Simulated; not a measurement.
# CH6ClNSn, SMILES [CH3][SnH]([NH2])[Cl]: vertical energies of changing the electron count

Computed with the DFT code, driven from Python.

Typed at the interpreter:
```pycon
>>> import dft as az
>>> def single_point(molecule, charge=0, unpaired=0):
...     calc = (
...         molecule.calculation()
...         .basis(gaussian='def2-SVPD')
...         .functional('r2SCAN', dispersion='d4')
...     )
...     if charge:
...         calc = calc.charge(charge)
...     if unpaired:
...         calc = calc.spin('collinear', total=unpaired)
...     return calc.run().report['free_energy_ev']
...
>>> GEOMETRY = '''
... C    -0.74090    1.24200    0.06050
... Sn   -0.09010   -0.63790   -0.58750
... N     1.48900   -1.18700    0.56170
... Cl   -1.73860   -2.20650   -0.34520
... H    -1.65460    1.58020   -0.59200
... H    -1.09850    1.24860    1.11140
... H     0.05100    2.03490   -0.05940
... H     0.44300   -0.53510   -2.27150
... H     1.19340   -1.16890    1.60780
... H     2.22930   -0.42140    0.51720
... '''
>>> molecule = az.Crystal.molecule()
>>> for line in GEOMETRY.strip().splitlines():
...     symbol, *xyz = line.split()
...     molecule = molecule.atom(symbol, [float(v) for v in xyz])
...
>>> # total-energy differences at one geometry
>>> parent = single_point(molecule, 0, 0)
>>> cation = single_point(molecule, 1, 1)
>>> print(f'E(N)   = {parent:.5f} eV')
E(N)   = -20974.09717 eV
>>> print(f'E(N-1) = {cation:.5f} eV  (1 unpaired)')
E(N-1) = -20964.83564 eV  (1 unpaired)
>>> print(f'vertical ionisation energy {cation - parent:.3f} eV')
vertical ionisation energy 9.262 eV
>>> anion = single_point(molecule, -1, 1)
>>> print(f'E(N+1) = {anion:.5f} eV  (1 unpaired)')
E(N+1) = -20973.35345 eV  (1 unpaired)
>>> print(f'vertical electron affinity {parent - anion:.3f} eV' + ('' if anion < parent else ' (unbound in this basis)'))
vertical electron affinity -0.744 eV (unbound in this basis)
>>> print(f'fundamental gap IP - EA = {cation + anion - 2 * parent:.3f} eV')
fundamental gap IP - EA = 10.005 eV
```

At this unrelaxed geometry removing an electron costs 9.26 eV and an added one is unbound in this basis (by 0.74 eV).

Total energies depend on the basis set; only differences at equal settings carry meaning. The geometry is a force-field or estimated start, not a minimum of this method, and the basis set is short of its limit. All parts are taken at fixed geometry, without zero-point energy. At an unrelaxed start these energies can be a whole eV from those at the minimum, and a small affinity can change sign. def2 sets replace the cores of elements past krypton by effective core potentials. A negative electron affinity means that the anion is unbound here; its size hangs on the basis and tends to about zero as the basis grows, and so does its part in any gap built on it. Run time: 110 s on 1 thread of Arm Neoverse V1 (shared host), peak memory 0.53 GiB.
